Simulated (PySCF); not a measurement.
# Ways to converge the SCF of TlCl, part 2 of 4

PySCF 2.14.0; each run moves one setting of the base script, with the edits that it forces. The steps go on from the part before.

## (5) Second-order solver on

Run 3 changes second-order solver: off → on.

input.py

```python
from pyscf import gto, scf
from pyscf.geomopt.geometric_solver import optimize

mol = gto.M(
    atom='Tl 0 0 0; Cl 0 0 2.4',
    basis='def2-svp',
    ecp={'Tl': 'def2-svp'},
    charge=0,
    spin=0,
    verbose=4,
)
mf = scf.RHF(mol)
mf = mf.newton()
mf.kernel()
mol_eq = optimize(mf, maxsteps=30)
print('optimised geometry (angstrom)')
print(mol_eq.tostring('raw'))
print('orbital energies (hartree):', mf.mo_energy[..., max(0, mol.nelec[1]-3):mol.nelec[0]+3].round(4))
```

Started as:

```console
OMP_NUM_THREADS=1 python input.py
```

The program printed:

```text
[... 20 set-up lines left out, the same as in an earlier log ...]
******** <class 'pyscf.soscf.newton_ah.SecondOrderRHF'> ********
method = SecondOrderRHF
[... 12 set-up lines left out, the same as in an earlier log ...]
******** <class 'pyscf.scf.hf.RHF'> Newton solver flags ********
SCF tol = 1e-09
conv_tol_grad = None
max. SCF cycles = 50
[... 2 set-up lines left out, the same as in an earlier log ...]
max_cycle_inner = 12
max_stepsize = 0.05
ah_start_tol = 1e+09
ah_level_shift = 0
ah_conv_tol = 1e-12
ah_lindep = 1e-14
ah_start_cycle = 1
ah_max_cycle = 40
ah_grad_trust_region = 2.5
kf_interval = 4
kf_trust_region = 5
canonicalization = True
Set conv_tol_grad to 3.16228e-05
[... 1 set-up line left out, the same as in an earlier log ...]
  HOMO = -0.725824685187561  LUMO = -0.40877932959569  gap/eV = 8.62724
Initial guess E= -630.716567201979  |g|= 0.95713
macro= 0  E= -630.939253264443  delta_E= -0.222686  |g|= 0.171861  3 KF 10 JK
macro= 1  E= -630.94207444782  delta_E= -0.00282118  |g|= 0.000307496  3 KF 12 JK
macro= 2  E= -630.942074447821  delta_E= -5.68434e-13  |g|= 1.00392e-05  1 KF 2 JK
Canonicalize SCF orbitals
macro X = 3  E=-630.942074447821  |g|= 1.00392e-05  total 8 KF 28 JK
converged SCF energy = -630.942074447821
Create scanner for <class 'pyscf.grad.rhf.Gradients'>
Create scanner for <class 'pyscf.soscf.newton_ah.SecondOrderRHF'>
input.py

Current date and time:

#|     Arguments passed to driver run_optimizer():      |#
logIni                    <dir>
maxiter                   30
----------------------------------------------------------
Custom engine selected.
Bonds will be generated from interatomic distances less than 1.20 times sum of covalent radii
6 internal coordinates being used (instead of 6 Cartesians)
Internal coordinate system (atoms numbered from 1):
Distance 1-2
Translation-X 1-2
Translation-Y 1-2
Translation-Z 1-2
Rotation-A 1-2
Rotation-B 1-2
Rotation-C 1-2
> ===== Optimization Info: ====
> Job type: Energy minimization
> Maximum number of optimization cycles: 30
> Initial / maximum trust radius (Angstrom): 0.100 / 0.300
> Convergence Criteria:
> Will converge when all 5 criteria are reached:
>  |Delta-E| < 1.00e-06
>  RMS-Grad  < 3.00e-04
>  Max-Grad  < 4.50e-04
>  RMS-Disp  < 1.20e-03
>  Max-Disp  < 1.80e-03
> === End Optimization Info ===

Geometry optimization cycle 1
Cartesian coordinates (Angstrom)
 Atom        New coordinates             dX        dY        dZ
  Tl   0.000000   0.000000   0.000000    0.000000  0.000000  0.000000
  Cl   0.000000   0.000000   2.400000    0.000000  0.000000  0.000000

WARN: Mole.unit (angstrom) is changed to Bohr

New geometry
   1 Tl     0.000000000000   0.000000000000   0.000000000000 AA    0.000000000000   0.000000000000   0.000000000000 Bohr
   2 Cl     0.000000000000   0.000000000000   2.400000000000 AA    0.000000000000   0.000000000000   4.535342698956 Bohr

******** <class 'pyscf.scf.hf.SecondOrderRHF_Scanner'> ********
method = SecondOrderRHF_Scanner
initial guess = minao
damping factor = 0
level_shift factor = 0
DIIS = <class 'pyscf.scf.diis.CDIIS'>
diis_start_cycle = 1
diis_space = 8
diis_damp = 0
SCF conv_tol = 1e-09
SCF conv_tol_grad = None
SCF max_cycles = 50
direct_scf = True
direct_scf_tol = 1e-13
******** <class 'pyscf.scf.hf.RHF'> Newton solver flags ********
SCF tol = 1e-09
conv_tol_grad = None
max. SCF cycles = 50
direct_scf = True
direct_scf_tol = 1e-13
max_cycle_inner = 12
max_stepsize = 0.05
ah_start_tol = 1e+09
ah_level_shift = 0
ah_conv_tol = 1e-12
ah_lindep = 1e-14
ah_start_cycle = 1
ah_max_cycle = 40
ah_grad_trust_region = 2.5
kf_interval = 4
kf_trust_region = 5
canonicalization = True
Set conv_tol_grad to 3.16228e-05
  HOMO = -0.347177797467339  LUMO = 0.0296638465227943  gap/eV = 10.25438
Initial guess E= -630.942074447838  |g|= 1.41967e-06
macro= 0  E= -630.942074447838  delta_E= 3.41061e-13  |g|= 1.41967e-06  1 KF 2 JK
Canonicalize SCF orbitals
macro X = 1  E=-630.942074447838  |g|= 1.41967e-06  total 2 KF 4 JK
converged SCF energy = -630.942074447838

******** <class 'pyscf.grad.rhf.Gradients_Scanner'> for <class 'pyscf.scf.hf.SecondOrderRHF_Scanner'> ********
unit = Eh/Bohr
--------------- SecondOrderRHF_Scanner gradients ---------------
         x                y                z
0 Tl     0.0000000000     0.0000000000     0.0339274558
1 Cl    -0.0000000000    -0.0000000000    -0.0339274558
----------------------------------------------
cycle 1: E = -630.942074448  dE = -630.942  norm(grad) = 0.0479807
Step    0 : Gradient = 3.393e-02/3.393e-02 (rms/max) Energy = -630.9420744478
Hessian Eigenvalues: 5.00000e-02 5.00000e-02 5.00000e-02 ... 5.00000e-02 5.00000e-02 1.15441e-01

Geometry optimization cycle 2
Cartesian coordinates (Angstrom)
 Atom        New coordinates             dX        dY        dZ
  Tl  -0.000000  -0.000000  -0.077761   -0.000000 -0.000000 -0.077761
  Cl   0.000000   0.000000   2.477761    0.000000  0.000000  0.077761
New geometry
   1 Tl    -0.000000000000  -0.000000000000  -0.077760986430 AA   -0.000000000000  -0.000000000000  -0.146946967529 Bohr
   2 Cl     0.000000000000   0.000000000000   2.477760986430 AA    0.000000000000   0.000000000000   4.682289666484 Bohr

******** <class 'pyscf.scf.hf.SecondOrderRHF_Scanner'> ********
method = SecondOrderRHF_Scanner
initial guess = minao
damping factor = 0
level_shift factor = 0
DIIS = <class 'pyscf.scf.diis.CDIIS'>
diis_start_cycle = 1
diis_space = 8
diis_damp = 0
SCF conv_tol = 1e-09
SCF conv_tol_grad = None
SCF max_cycles = 50
direct_scf = True
direct_scf_tol = 1e-13
******** <class 'pyscf.scf.hf.RHF'> Newton solver flags ********
SCF tol = 1e-09
conv_tol_grad = None
max. SCF cycles = 50
direct_scf = True
direct_scf_tol = 1e-13
max_cycle_inner = 12
max_stepsize = 0.05
ah_start_tol = 1e+09
ah_level_shift = 0
ah_conv_tol = 1e-12
ah_lindep = 1e-14
ah_start_cycle = 1
ah_max_cycle = 40
ah_grad_trust_region = 2.5
kf_interval = 4
kf_trust_region = 5
canonicalization = True
Set conv_tol_grad to 3.16228e-05
  HOMO = -0.367202570954335  LUMO = 0.0180085017771746  gap/eV = 10.48213
Initial guess E= -630.945892303002  |g|= 0.0315207
macro= 0  E= -630.94625521609  delta_E= -0.000362913  |g|= 3.37542e-05  3 KF 11 JK
macro= 1  E= -630.94625521609  delta_E= -4.54747e-13  |g|= 2.23678e-06  1 KF 2 JK
Canonicalize SCF orbitals
macro X = 2  E=-630.94625521609  |g|= 2.23678e-06  total 5 KF 16 JK
converged SCF energy = -630.94625521609

******** <class 'pyscf.grad.rhf.Gradients_Scanner'> for <class 'pyscf.scf.hf.SecondOrderRHF_Scanner'> ********
unit = Eh/Bohr
--------------- SecondOrderRHF_Scanner gradients ---------------
         x                y                z
0 Tl     0.0000000000    -0.0000000000    -0.0020237156
1 Cl    -0.0000000000     0.0000000000     0.0020237156
----------------------------------------------
cycle 2: E = -630.946255216  dE = -0.00418077  norm(grad) = 0.00286197
Step    1 : Displace = 7.776e-02/7.776e-02 (rms/max) Trust = 1.000e-01 (=) Grad = 2.024e-03/2.024e-03 (rms/max) E (change) = -630.9462552161 (-4.181e-03) Quality = 0.839
Hessian Eigenvalues: 5.00000e-02 5.00000e-02 5.00000e-02 ... 5.00000e-02 5.00000e-02 1.22327e-01

Geometry optimization cycle 3
Cartesian coordinates (Angstrom)
 Atom        New coordinates             dX        dY        dZ
  Tl  -0.000000  -0.000000  -0.073384   -0.000000  0.000000  0.004377
  Cl   0.000000   0.000000   2.473384    0.000000 -0.000000 -0.004377
New geometry
   1 Tl    -0.000000000000  -0.000000000000  -0.073383768270 AA   -0.000000000000  -0.000000000000  -0.138675224019 Bohr
   2 Cl     0.000000000000   0.000000000000   2.473383768269 AA    0.000000000000   0.000000000000   4.674017922974 Bohr

******** <class 'pyscf.scf.hf.SecondOrderRHF_Scanner'> ********
method = SecondOrderRHF_Scanner
initial guess = minao
damping factor = 0
level_shift factor = 0
DIIS = <class 'pyscf.scf.diis.CDIIS'>
diis_start_cycle = 1
diis_space = 8
diis_damp = 0
SCF conv_tol = 1e-09
SCF conv_tol_grad = None
SCF max_cycles = 50
direct_scf = True
direct_scf_tol = 1e-13
******** <class 'pyscf.scf.hf.RHF'> Newton solver flags ********
SCF tol = 1e-09
conv_tol_grad = None
max. SCF cycles = 50
direct_scf = True
direct_scf_tol = 1e-13
max_cycle_inner = 12
max_stepsize = 0.05
ah_start_tol = 1e+09
ah_level_shift = 0
ah_conv_tol = 1e-12
ah_lindep = 1e-14
ah_start_cycle = 1
ah_max_cycle = 40
ah_grad_trust_region = 2.5
kf_interval = 4
kf_trust_region = 5
canonicalization = True
Set conv_tol_grad to 3.16228e-05
  HOMO = -0.350153640188777  LUMO = 0.0230197628278827  gap/eV = 10.15457
Initial guess E= -630.946275109591  |g|= 0.00178435
macro= 0  E= -630.946276254477  delta_E= -1.14489e-06  |g|= 7.37035e-05  2 KF 7 JK
macro= 1  E= -630.946276254477  delta_E= -4.54747e-13  |g|= 6.74418e-06  1 KF 2 JK
Canonicalize SCF orbitals
macro X = 2  E=-630.946276254477  |g|= 6.74418e-06  total 4 KF 12 JK
converged SCF energy = -630.946276254477

******** <class 'pyscf.grad.rhf.Gradients_Scanner'> for <class 'pyscf.scf.hf.SecondOrderRHF_Scanner'> ********
unit = Eh/Bohr
--------------- SecondOrderRHF_Scanner gradients ---------------
         x                y                z
0 Tl    -0.0000000000    -0.0000000000    -0.0005113832
1 Cl     0.0000000000     0.0000000000     0.0005113832
----------------------------------------------
cycle 3: E = -630.946276254  dE = -2.10384e-05  norm(grad) = 0.000723205
Step    2 : Displace = 4.377e-03/4.377e-03 (rms/max) Trust = 1.414e-01 (+) Grad = 5.114e-04/5.114e-04 (rms/max) E (change) = -630.9462762545 (-2.104e-05) Quality = 1.257
Hessian Eigenvalues: 5.00000e-02 5.00000e-02 5.00000e-02 ... 5.00000e-02 5.00000e-02 9.14156e-02

Geometry optimization cycle 4
Cartesian coordinates (Angstrom)
 Atom        New coordinates             dX        dY        dZ
  Tl  -0.000000  -0.000000  -0.071904    0.000000  0.000000  0.001480
  Cl   0.000000   0.000000   2.471904   -0.000000 -0.000000 -0.001480
New geometry
   1 Tl    -0.000000000000  -0.000000000000  -0.071903646591 AA   -0.000000000000  -0.000000000000  -0.135878199415 Bohr
   2 Cl     0.000000000000   0.000000000000   2.471903646591 AA    0.000000000000   0.000000000000   4.671220898370 Bohr

******** <class 'pyscf.scf.hf.SecondOrderRHF_Scanner'> ********
method = SecondOrderRHF_Scanner
initial guess = minao
damping factor = 0
level_shift factor = 0
DIIS = <class 'pyscf.scf.diis.CDIIS'>
diis_start_cycle = 1
diis_space = 8
diis_damp = 0
SCF conv_tol = 1e-09
SCF conv_tol_grad = None
SCF max_cycles = 50
direct_scf = True
direct_scf_tol = 1e-13
******** <class 'pyscf.scf.hf.RHF'> Newton solver flags ********
SCF tol = 1e-09
conv_tol_grad = None
max. SCF cycles = 50
direct_scf = True
direct_scf_tol = 1e-13
max_cycle_inner = 12
max_stepsize = 0.05
ah_start_tol = 1e+09
ah_level_shift = 0
ah_conv_tol = 1e-12
ah_lindep = 1e-14
ah_start_cycle = 1
ah_max_cycle = 40
ah_grad_trust_region = 2.5
kf_interval = 4
kf_trust_region = 5
canonicalization = True
Set conv_tol_grad to 3.16228e-05
  HOMO = -0.350759796469677  LUMO = 0.0229599975562618  gap/eV = 10.16943
Initial guess E= -630.946277521716  |g|= 0.000603955
macro= 0  E= -630.946277652911  delta_E= -1.31195e-07  |g|= 2.50437e-05  2 KF 6 JK
macro= 1  E= -630.946277652912  delta_E= -1.25056e-12  |g|= 8.99477e-06  1 KF 2 JK
Canonicalize SCF orbitals
macro X = 2  E=-630.946277652912  |g|= 8.99477e-06  total 4 KF 11 JK
converged SCF energy = -630.946277652912

******** <class 'pyscf.grad.rhf.Gradients_Scanner'> for <class 'pyscf.scf.hf.SecondOrderRHF_Scanner'> ********
unit = Eh/Bohr
--------------- SecondOrderRHF_Scanner gradients ---------------
         x                y                z
0 Tl    -0.0000000000     0.0000000000     0.0000121776
1 Cl     0.0000000000    -0.0000000000    -0.0000121776
----------------------------------------------
cycle 4: E = -630.946277653  dE = -1.39843e-06  norm(grad) = 1.72217e-05
Step    3 : Displace = 1.480e-03/1.480e-03 (rms/max) Trust = 2.000e-01 (+) Grad = 1.218e-05/1.218e-05 (rms/max) E (change) = -630.9462776529 (-1.398e-06) Quality = 0.978
Hessian Eigenvalues: 5.00000e-02 5.00000e-02 5.00000e-02 ... 5.00000e-02 5.00000e-02 9.35925e-02

Geometry optimization cycle 5
Cartesian coordinates (Angstrom)
 Atom        New coordinates             dX        dY        dZ
  Tl  -0.000000  -0.000000  -0.071938    0.000000 -0.000000 -0.000034
  Cl   0.000000   0.000000   2.471938   -0.000000  0.000000  0.000034
New geometry
   1 Tl    -0.000000000000  -0.000000000000  -0.071938072924 AA   -0.000000000000  -0.000000000000  -0.135943255755 Bohr
   2 Cl     0.000000000000   0.000000000000   2.471938072923 AA    0.000000000000   0.000000000000   4.671285954711 Bohr

******** <class 'pyscf.scf.hf.SecondOrderRHF_Scanner'> ********
method = SecondOrderRHF_Scanner
initial guess = minao
damping factor = 0
level_shift factor = 0
DIIS = <class 'pyscf.scf.diis.CDIIS'>
diis_start_cycle = 1
diis_space = 8
diis_damp = 0
SCF conv_tol = 1e-09
SCF conv_tol_grad = None
SCF max_cycles = 50
direct_scf = True
direct_scf_tol = 1e-13
******** <class 'pyscf.scf.hf.RHF'> Newton solver flags ********
SCF tol = 1e-09
conv_tol_grad = None
max. SCF cycles = 50
direct_scf = True
direct_scf_tol = 1e-13
max_cycle_inner = 12
max_stepsize = 0.05
ah_start_tol = 1e+09
ah_level_shift = 0
ah_conv_tol = 1e-12
ah_lindep = 1e-14
ah_start_cycle = 1
ah_max_cycle = 40
ah_grad_trust_region = 2.5
kf_interval = 4
kf_trust_region = 5
canonicalization = True
Set conv_tol_grad to 3.16228e-05
  HOMO = -0.351091308890799  LUMO = 0.0228534750711647  gap/eV = 10.17556
Initial guess E= -630.946277653636  |g|= 1.42586e-05
macro= 0  E= -630.94627765371  delta_E= -7.32143e-11  |g|= 1.42586e-05  1 KF 3 JK
Canonicalize SCF orbitals
macro X = 1  E=-630.94627765371  |g|= 1.42586e-05  total 2 KF 5 JK
converged SCF energy = -630.94627765371

******** <class 'pyscf.grad.rhf.Gradients_Scanner'> for <class 'pyscf.scf.hf.SecondOrderRHF_Scanner'> ********
unit = Eh/Bohr
--------------- SecondOrderRHF_Scanner gradients ---------------
         x                y                z
0 Tl     0.0000000000    -0.0000000000    -0.0000002117
1 Cl    -0.0000000000     0.0000000000     0.0000002117
----------------------------------------------
cycle 5: E = -630.946277654  dE = -7.97627e-10  norm(grad) = 2.99338e-07
Step    4 : Displace = 3.443e-05/3.443e-05 (rms/max) Trust = 2.828e-01 (+) Grad = 2.117e-07/2.117e-07 (rms/max) E (change) = -630.9462776537 (-7.976e-10) Quality = 1.007
Hessian Eigenvalues: 5.00000e-02 5.00000e-02 5.00000e-02 ... 5.00000e-02 5.00000e-02 9.35925e-02
Converged! =D

    #| If this code has benefited your research, please support us by citing: |#
    #| Wang, L.-P.; Song, C.C. (2016) "Geometry optimization made simple with |#
    #| translation and rotation coordinates", J. Chem, Phys. 144, 214108.     |#
    #|                                     |#
optimised geometry (angstrom)
Tl         -0.00000000       -0.00000000       -0.07193807
Cl          0.00000000        0.00000000        2.47193807
orbital energies (hartree): [-0.4091 -0.4091 -0.3472  0.0297  0.0297  0.1025]
```

Run time: 7 s. Hardware: 1 thread of Intel Xeon Platinum 8488C, shared host.

This run: at the starting geometry E(SCF) = -630.942074 Eh (no change), 3 macro-iterations, optimised bond 2.544 Å in 5 steps; the optimisation lowers the energy by 0.114 eV.

Relaxation path:

| step | energy from step 1 (hartree) |
| --- | --- |
| 1 | 0.000000 |
| 2 | -0.004181 |
| 3 | -0.004202 |
| 4 | -0.004203 |
| 5 | -0.004203 |

The bond:

| bond | before (Å) | after (Å) | change (Å) |
| --- | --- | --- | --- |
| Tl1–Cl2 | 2.400 | 2.544 | +0.144 |

(Part 2 of 4 ends here.)
